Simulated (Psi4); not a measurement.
# SiHOF2 (SMILES O[Si](F)F) at UPBE/6-311+G(d,p)

Aim: the energy change on altering one bond length of SiHOF2 at UPBE/6-311+G**, from 2 runs. 

The results are computed with Psi4 1.11.

1 further run of the same task is left out (set aside as unsound or not needed).

## Step 1: The structure to begin with

SiHOF2: 5 atoms, total charge 0, spin state doublet. SMILES: `O[Si](F)F`. Geometry: relaxed at PBE0-D4/def2-TZVP. This is one conformer, not always the lowest.

Bond lengths: O1–Si2 1.627 Å, Si2–F3 1.584 Å, Si2–F4 1.592 Å, O1–H5 0.959 Å. Angles: O1–Si2–F3 105.6°, O1–Si2–F4 111.0°, F3–Si2–F4 107.4°, Si2–O1–H5 118.5°.

## Step 2: Energy and forces at UPBE/6-311+G(d,p)

input.in reads:

```
memory 1.6 GB

molecule {
  0 2
  O      0.144800     1.087900    -0.214100
  Si    -0.086900    -0.365800     0.478600
  F      1.362100    -0.934000     0.772500
  F     -0.797000    -1.371300    -0.531000
  H     -0.623100     1.583200    -0.506000
  symmetry c1
  no_reorient
  no_com
}

set {
  reference uks
  puream true
  e_convergence 1e-09
  d_convergence 1e-08
  scf_type pk
  dft_radial_points 99
  dft_spherical_points 590
  maxiter 200
}

e, wfn = gradient('pbe/6-311+G**', return_wfn=True)
oeprop(wfn, 'WIBERG_LOWDIN_INDICES', 'MAYER_INDICES', 'LOWDIN_CHARGES')
print_variables()
```

Run with:

```sh
$ psi4 input.in input.out -n 1
```

input.out:

```text
[...]
  Running in c1 symmetry.
[...]
  Nuclear repulsion =  177.109287461459019
[...]
  Multiplicity = 2
[...]
  Nalpha       = 21
  Nbeta        = 20
[...]
    Number of basis functions: 102
[...]
   @UKS iter   1:  -564.47441505173447   -1.00373e-01   9.96647e-03 DIIS/ADIIS
[...]
   @UKS iter  13:  -564.80039066618440   -2.27374e-12   2.57838e-09 DIIS
[...]
   @S^2 Observed:                7.512851845E-01
[...]
    Orbital Energies [Eh]
    ---------------------
    Alpha Occupied:
       1A    -65.493213     2A    -24.269668     3A    -24.268546
       4A    -18.791831     5A     -5.144842     6A     -3.556559
       7A     -3.555865     8A     -3.554814     9A     -1.126978
      10A     -1.108362    11A     -0.968084    12A     -0.556100
      13A     -0.490119    14A     -0.457411    15A     -0.426945
      16A     -0.410116    17A     -0.393704    18A     -0.382367
      19A     -0.366579    20A     -0.330498    21A     -0.219647
    Alpha Virtual:
      22A     -0.034540    23A     -0.008264    24A      0.001690
      25A      0.015283    26A      0.044994    27A      0.063291
[...]
  @UKS Final Energy:  -564.80039066618440
   => Energetics <=
    Nuclear Repulsion Energy =            177.1092874614590187
    One-Electron Energy =               -1136.4525749324470780
    Two-Electron Energy =                 445.0652954726815551
    DFT Exchange-Correlation Energy =     -50.5223986678778729
    Empirical Dispersion Energy =           0.0000000000000000
    VV10 Nonlocal Energy =                  0.0000000000000000
    Total Energy =                       -564.8003906661843985
[...]
 Multipole Moments:
 ------------------------------------------------------------------------------------
     Multipole            Electronic (a.u.)      Nuclear  (a.u.)        Total (a.u.)
 ------------------------------------------------------------------------------------
 L = 1.  Multiply by 2.5417464519 to convert [e a0] to [Debye]
 Dipole X            :         -9.0754270            8.3234877           -0.7519393
 Dipole Y            :         30.0938240          -29.4466573            0.6471667
 Dipole Z            :        -12.5173909           12.5763163            0.0589254
 Magnitude           :                                                    0.9938359
[...]
  -Total Gradient:
     Atom            X                  Y                   Z
    ------   -----------------  -----------------  -----------------
       1       -0.009627698173    -0.012029420026     0.005330815653
       2        0.014933175800    -0.008993134200    -0.021438709947
       3       -0.025571432990     0.009824921051    -0.005343281620
       4        0.012778584258     0.017864177143     0.017945872645
       5        0.007475666979    -0.006616790808     0.003542954449
[...]
```

Run time: 21 s. Hardware: 1 thread of Intel Xeon Platinum 8559C (Emerald Rapids), shared host; peak memory 0.73 GiB.

## Step 3: The distorted shape at the same level

job.json reads:

```json
{
 "schema_name": "qcschema_input",
 "schema_version": 1,
 "molecule": {
  "schema_name": "qcschema_molecule",
  "schema_version": 2,
  "symbols": ["O", "Si", "F", "F", "H"],
  "geometry": [-1.09548746, 2.59270991, -0.68228751, -1.53333701, -0.15438496, 0.62672578, 2.57399595, -1.7650042, 1.45981343, -2.87523153, -2.05450457, -1.28114172, -2.54660815, 3.52869126, -1.23389856],
  "molecular_charge": 0,
  "molecular_multiplicity": 2,
  "fix_symmetry": "c1",
  "fix_com": true,
  "fix_orientation": true
 },
 "driver": "gradient",
 "model": {
  "method": "pbe",
  "basis": "6-311+G**"
 },
 "keywords": {
  "reference": "uks",
  "puream": true,
  "e_convergence": 1e-09,
  "d_convergence": 1e-08,
  "scf_type": "pk",
  "dft_radial_points": 99,
  "dft_spherical_points": 590,
  "maxiter": 200,
  "scf_properties": ["DIPOLE", "WIBERG_LOWDIN_INDICES", "MULLIKEN_CHARGES"]
 }
}
```

Run with:

```sh
$ psi4 --qcschema job.json -n 1 --memory 1600MB
```

stdout:

```text
[...]
  Running in c1 symmetry.
[...]
  Nuclear repulsion =  156.298859915667322
[...]
  Multiplicity = 2
[...]
  Nalpha       = 21
  Nbeta        = 20
[...]
    Number of basis functions: 102
[...]
   @UKS iter   1:  -564.33254513261204   -2.70652e-01   1.03872e-02 DIIS/ADIIS
[...]
   @UKS iter  16:  -564.71421358301643   -1.13687e-12   1.23582e-09 DIIS
[...]
   @S^2 Observed:                7.563141934E-01
[...]
  @UKS Final Energy:  -564.71421358301643
   => Energetics <=
    Nuclear Repulsion Energy =            156.2988599156673217
    One-Electron Energy =               -1094.8527879208672857
    Two-Electron Energy =                 424.1880860872848302
    DFT Exchange-Correlation Energy =     -50.3483716651013964
    Empirical Dispersion Energy =           0.0000000000000000
    VV10 Nonlocal Energy =                  0.0000000000000000
    Total Energy =                       -564.7142135830164307
[...]
 Multipole Moments:
 ------------------------------------------------------------------------------------
     Multipole            Electronic (a.u.)      Nuclear  (a.u.)        Total (a.u.)
 ------------------------------------------------------------------------------------
 L = 1.  Multiply by 2.5417464519 to convert [e a0] to [Debye]
 Dipole X            :         33.5125917          -35.4883462           -1.9757545
 Dipole Y            :         13.4395825          -12.2665978            1.1729847
 Dipole Z            :         -3.9252583            3.6900077           -0.2352506
 Magnitude           :                                                    2.3097276
[...]
  Mulliken Charges: (a.u.)
   Center  Symbol    Alpha    Beta     Spin     Total
       1     O     4.19434  4.17682  0.01752 -0.37117
       2    SI     7.01643  6.28080  0.73563  0.70278
       3     F     4.84622  4.59396  0.25226 -0.44018
       4     F     4.58309  4.59043 -0.00735 -0.17352
       5     H     0.35992  0.35799  0.00194  0.28209
   Total alpha = 21.00000, Total beta = 20.00000, Total charge = -0.00000
  Wiberg Bond Indices using Orthogonal Lowdin Orbitals:
  Total Bond Index:
[...]
  -Total Gradient:
     Atom            X                  Y                   Z
    ------   -----------------  -----------------  -----------------
       1       -0.007960228299    -0.003967520326    -0.001730432091
       2       -0.065767383194     0.021140543008    -0.030609695228
       3        0.054373032804    -0.021418006595     0.011199857877
       4        0.010836157663     0.013601672350     0.013712126032
       5        0.008543612725    -0.009312377148     0.007480950076
[...]
```

The result, in JSON:

```text
{
 "driver": "gradient",
 "model": {
  "method": "pbe",
  "basis": "6-311+G**"
 },
 "success": true,
 "return_result": [-0.007960228299255467, -0.003967520326178087, -0.0017304320905307093, -0.06576738319367303, 0.021140543007819763, -0.030609695228001554, 0.05437303280430181, -0.021418006595477795, 0.0111998578766772, 0.010836157662559298, 0.013601672349904892, 0.013712126031692473, 0.008543612725435634, -0.00931237714800523, 0.007480950076301937],
 "properties": {
  "calcinfo_nbasis": 102,
  "calcinfo_nmo": 102,
  "calcinfo_nalpha": 21,
  "calcinfo_nbeta": 20,
  "calcinfo_natom": 5,
  "nuclear_repulsion_energy": 156.29885991566732,
  "return_energy": -564.7142135830164,
  "return_gradient": [-0.007960228299255467, -0.003967520326178087, -0.0017304320905307093, -0.06576738319367303, 0.021140543007819763, -0.030609695228001554, 0.05437303280430181, -0.021418006595477795, 0.0111998578766772, 0.010836157662559298, 0.013601672349904892, 0.013712126031692473, 0.008543612725435634, -0.00931237714800523, 0.007480950076301937],
  "scf_one_electron_energy": -1094.8527879208673,
  "scf_two_electron_energy": 424.18808608728483,
  "scf_xc_energy": -50.348371665101396,
  "scf_dipole_moment": [-1.9757545092202662, 1.172984654519551, -0.23525058634877372],
  "scf_total_energy": -564.7142135830164,
  "scf_total_gradient": [-0.007960228299255467, -0.003967520326178087, -0.0017304320905307093, -0.06576738319367303, 0.021140543007819763, -0.030609695228001554, 0.05437303280430181, -0.021418006595477795, 0.0111998578766772, 0.010836157662559298, 0.013601672349904892, 0.013712126031692473, 0.008543612725435634, -0.00931237714800523, 0.007480950076301937],
  "scf_iterations": 16
 }
}
```

It took 22 s on 1 thread of Intel Xeon Platinum 8559C (Emerald Rapids), shared host; peak memory 0.72 GiB.

## Step 4: Outcome

Level: UPBE/6-311+G**.

```
                                                          quantity          value
                                         first shape: total energy  -564.80039 Eh
                                        first shape: dipole moment         2.53 D
                   first shape: HOMO energy (highest over α and β)       -5.98 eV
                    first shape: LUMO energy (lowest over α and β)       -4.07 eV
                                                 first shape: ⟨S²⟩          0.751
                             first shape: largest force on an atom     1.458 eV/Å
                                     distorted shape: total energy  -564.71421 Eh
                                    distorted shape: dipole moment         5.87 D
               distorted shape: HOMO energy (highest over α and β)       -7.25 eV
                distorted shape: LUMO energy (lowest over α and β)       -5.87 eV
                                             distorted shape: ⟨S²⟩          0.756
                         distorted shape: largest force on an atom     3.885 eV/Å
energy change with the Si2–F3 bond stretched from 1.584 to 2.376 Å       2.345 eV
```

What this shows: With the Si2–F3 bond stretched from 1.584 to 2.376 Å the energy rises by 2.34 eV (226 kJ/mol). The first shape isn't relaxed at this level, so the change isn't measured from a minimum. The largest force (first shape) is 1.46 eV/Å: the shape isn't a stationary point for this species at this level.
